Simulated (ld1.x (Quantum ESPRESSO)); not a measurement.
# Mo: an RRKJ potential and its near relatives, part 3 of 3

Aim: generate and test one potential in full, then change a few of its settings and see what happens to hardness, ghosts and transferability.

ld1.x (Quantum ESPRESSO) 7.5; first potential LDA (PZ), scalar-relativistic. Step numbers count through all parts.

### Step 6. Changed: functional PBEsol; core correction a·sin(br)/r model core, default radius …

In full, the change is: functional PBEsol; core correction a·sin(br)/r model core, default radius (core density twice the valence density) (was a·sin(br)/r model core inside 0.78 bohr).

The input, Mo.in:

```
 &input
   title='Mo', zed=42., rel=1, dft='PBESOL', iswitch=3,
   config='[Kr] 4d5 5s1 5p0',
   nld=3, rlderiv=2.05, eminld=-7.0, emaxld=5.0, deld=0.02
 /
 &inputp
   pseudotype=2, tm=.false., rho0=0.001, lloc=-1, rcloc=1.25,
   nlcc=.true.,
   file_pseudopw='Mo.UPF', file_wfcaegen='ae.wfc', file_wfcncgen='nc.wfc', file_beta='beta', file_chi='chi'
 /
3
4S  1  0   2.00   0.00  1.90  1.90  0.0
4P  2  1   6.00   0.00  1.70  1.70  0.0
4D  3  2   5.00   0.00  1.60  1.60  0.0
 &test
   configts(1)='4s2 4p6 4d5 5s1 5p0'
 /
```

Launch:

```bash
$ ld1.x < Mo.in > Mo.out
```

Output in Mo.out (without the banner and most projector matrices):

```text
     Program LD1 v.7.5
     --------------------------- All-electron run ----------------------------

     Mo
     scalar relativistic calculation

     atomic number is 42.00
     dft =PBESOL   lsd =0 sic =0 latt =0  beta=0.20 tr2=1.0E-14
     Exchange-correlation= PBESOL
                           (   1   4  10   8   0   0   0)
     mesh =1229 r(mesh) = 100.71859 a.u. xmin = -7.00 dx = 0.01250
     1 Ry =  13.60569312 eV, c = 137.03599908

     n l     nl                  e(Ry)          e(Ha)          e(eV)
     1 0     1S 1( 2.00)     -1456.0281      -728.0141    -19810.2720
     2 0     2S 1( 2.00)      -205.6538      -102.8269     -2798.0630
     2 1     2P 1( 6.00)      -183.8881       -91.9441     -2501.9257
     3 0     3S 1( 2.00)       -34.9849       -17.4924      -475.9934
     3 1     3P 1( 6.00)       -27.8537       -13.9268      -378.9688
     4 0     4S 1( 2.00)        -4.7261        -2.3630       -64.3016
     4 1     4P 1( 6.00)        -2.8264        -1.4132       -38.4556
     3 2     3D 1(10.00)       -16.2421        -8.1210      -220.9849
     4 2     4D 1( 5.00)        -0.2770        -0.1385        -3.7689
     5 0     5S 1( 1.00)        -0.3027        -0.1514        -4.1187
     5 1     5P 1( 0.00)        -0.0743        -0.0372        -1.0109

     final scf error:  6.0E-15 reached in  28 iterations

     Etot =   -8092.877416 Ry,   -4046.438708 Ha, -110109.206599 eV

     Ekin =    8343.784045 Ry,    4171.892022 Ha,  113522.965195 eV
     Encl =  -19508.780444 Ry,   -9754.390222 Ha, -265430.479922 eV
     Eh   =    3314.617623 Ry,    1657.308811 Ha,   45097.670196 eV
     Exc  =    -242.498639 Ry,    -121.249320 Ha,   -3299.362067 eV

     normalization and overlap integrals

     s(1S/1S) =  1.000000  <r> =   0.0352  <r2> =    0.0017  r(max) =   0.0229
     s(2S/2S) =  1.000000  <r> =   0.1538  <r2> =    0.0279  r(max) =   0.1303
     s(2P/2P) =  1.000000  <r> =   0.1340  <r2> =    0.0219  r(max) =   0.1041
     s(3S/3S) =  1.000000  <r> =   0.4292  <r2> =    0.2110  r(max) =   0.3819
     s(3P/3P) =  1.000000  <r> =   0.4308  <r2> =    0.2161  r(max) =   0.3771
     s(4S/4S) =  1.000000  <r> =   1.1072  <r2> =    1.3910  r(max) =   0.9874
     s(4P/4P) =  1.000000  <r> =   1.2378  <r2> =    1.7605  r(max) =   1.0643
     s(3D/3D) =  1.000000  <r> =   0.4154  <r2> =    0.2076  r(max) =   0.3206
     s(4D/4D) =  1.000000  <r> =   2.0000  <r2> =    5.0686  r(max) =   1.3838
     s(5S/5S) =  1.000000  <r> =   3.5661  <r2> =   14.6534  r(max) =   2.9295
     s(5P/5P) =  1.000000  <r> =   5.3178  <r2> =   33.6723  r(max) =   4.0545

     ------------------------ End of All-electron run ------------------------

     --------------------- Generating NC pseudopotential ---------------------

      Generating local potential from pseudized AE potential:
      Matching radius rcloc =   1.2500

      Local pseudo, rcloc= 1.237 Estimated cut-off energy=    16.27 Ry

      Computing core charge for nlcc:

       r > 0.72 : true rho core
       r < 0.72 : rho core = a sin(br)/r    a=  27.12  b=   3.74

      Integrated core pseudo-charge :   7.65

      Wfc   4S  rcut= 1.891  Estimated cut-off energy=       15.56 Ry
      Using 4 Bessel functions for this wfc, rho(0) = 0.001
      This function has    0 nodes for 0 < r <    1.891

      Wfc   4P  rcut= 1.711  Estimated cut-off energy=       62.07 Ry
      This function has    0 nodes for 0 < r <    1.711

      Wfc   4D  rcut= 1.588  Estimated cut-off energy=       91.61 Ry
      This function has    0 nodes for 0 < r <    1.588

     ------------------- End of pseudopotential generation -------------------

     [... the all-electron block is printed once more ...]


     Computing logarithmic derivative in   2.05156
     Computing logarithmic derivative in   2.05156
     Computing the partial wave expansion
     R is outside the sphere for l=    0 j= 0.00
     R is outside the sphere for l=    1 j= 0.00
     R is outside the sphere for l=    2 j= 0.00

     ---------------------- Testing the pseudopotential ----------------------

     Mo
     scalar relativistic calculation

     atomic number is 42.00   valence charge is 14.00
     dft =PBESOL   lsd =0 sic =0 latt =0  beta=0.20 tr2=1.0E-14
     mesh =1229 r(mesh) = 100.71859 xmin = -7.00 dx = 0.01250

     n l     nl             e AE (Ry)        e PS (Ry)    De AE-PS (Ry)
     1 0     4S   1( 2.00)       -4.72608       -4.72608       -0.00000
     2 1     4P   1( 6.00)       -2.82644       -2.82644        0.00000
     3 2     4D   1( 5.00)       -0.27701       -0.27701       -0.00000
     2 0     5S   1( 1.00)       -0.30272       -0.30579        0.00308
     3 1     5P   1( 0.00)       -0.07430       -0.07616        0.00186

     eps = 2.0E-15  iter = 12

     Etot =   -8092.877416 Ry,   -4046.438708 Ha, -110109.206599 eV
     Etotps =  -152.344271 Ry,     -76.172136 Ha,   -2072.749402 eV

     Ekin =      45.136050 Ry,      22.568025 Ha,     614.107247 eV
     Encl =    -295.838528 Ry,    -147.919264 Ha,   -4025.088232 eV
     Ehrt =     112.199408 Ry,      56.099704 Ha,    1526.550712 eV
     Ecxc =     -33.620154 Ry,     -16.810077 Ha,    -457.425503 eV
     (Ecc =     -16.016693 Ry,      -8.008347 Ha,    -217.918211 eV)
     Epseu=      19.778954 Ry,       9.889477 Ha,     269.106374 eV

     ---------------------- End of pseudopotential test ----------------------
```

It took 4.7 s on 1 thread, shared host. (Generation and the later configuration tests together.)

The new file went through the configuration test as well (its log is not shown).

The input, Mo.test.in:

```
 &input
   title='Mo', zed=42., rel=1, dft='PBESOL', iswitch=2,
   config='[Kr] 4d5 5s1 5p0'
 /
 &test
   file_pseudo='Mo.UPF', nconf=8,
   configts(1)='4s2 4p6 4d5 5s1 5p0',
   configts(2)='4s2 4p6 4d5 5s0 5p0',
   configts(3)='4s2 4p6 4d4 5s0 5p0',
   configts(4)='4s2 4p6 4d3 5s0 5p0',
   configts(5)='4s2 4p6 4d4 5s2 5p0',
   configts(6)='4s2 4p6 4d6 5s0 5p0',
   configts(7)='4s2 4p6 4d5 5s0.5 5p0',
   configts(8)='4s2 4p6 4d2 5s0 5p0'
 /
```

Energies count from the reference configuration 4s2 4p6 4d5 5s1 5p0; the error is all-electron less pseudo.

```tsv
valence configuration	charge	ΔE all-electron (eV)	error AE − PS (meV)
4s2 4p6 4d5 5s0 5p0	+1	6.904	-186
4s2 4p6 4d4 5s0 5p0	+2	22.359	-412
4s2 4p6 4d3 5s0 5p0	+3	49.084	-651
4s2 4p6 4d4 5s2 5p0	0	0.177	+45
4s2 4p6 4d6 5s0 5p0	0	0.774	-45
4s2 4p6 4d5 5s0.5 5p0	+0.5	2.741	-54
4s2 4p6 4d2 5s0 5p0	+4	88.559	-860
```

Against the first potential, the loose cutoff stays at 45 Ry, the largest error in the tests that it solved is -860 meV (4s2 4p6 4d2 5s0 5p0) and there is no bound ghost.

### Step 7. Results

The summary covers parts 1 to 3.

Cutoffs, loose and tight: the cutoffs (Ry, on a coarse ladder) from which the occupation-weighted sum of valence levels, in a spherical-Bessel basis at the reference potential, stays within 10 and 1 mRy of its value at 400 Ry; empty and scattering waves don't count. The number of plane waves in a given cell goes as the cutoff to the power 3/2; it is given for the loose cutoff, relative to the first potential. Test errors are all-electron less pseudo; runs with another core, reference, functional or relativity have tests of their own. The phase difference is the largest within 1 Ry of zero, over the channels with partial waves.

```csv
change,outcome,"cutoff, loose","cutoff, tight","plane waves, relative",bound ghosts,largest test error (meV),phase difference near zero (rad)
first potential,generated,45 Ry,70 Ry,1.00,none,-835,0.059
"functional PBEsol; core correction a·sin(br)/r model core, default radius (core density twice the valence density) (was a·sin(br)/r model core inside 0.78 bohr)",generated,45 Ry,70 Ry,1.00,none,-860,0.061
```

The first potential by itself. Already in the reference configuration the 5s level is off by 39 meV; it has no partial wave or projector of its own. By total energies transferability is poor: the largest error is 835 meV on 89.5 eV, for 4s2 4p6 4d2 5s0 5p0. That test lies far up in energy; among those under 40 eV, nearer to bonding, the largest error is 377 meV. The potential is of middling hardness: the looser tolerance needs 45 Ry.
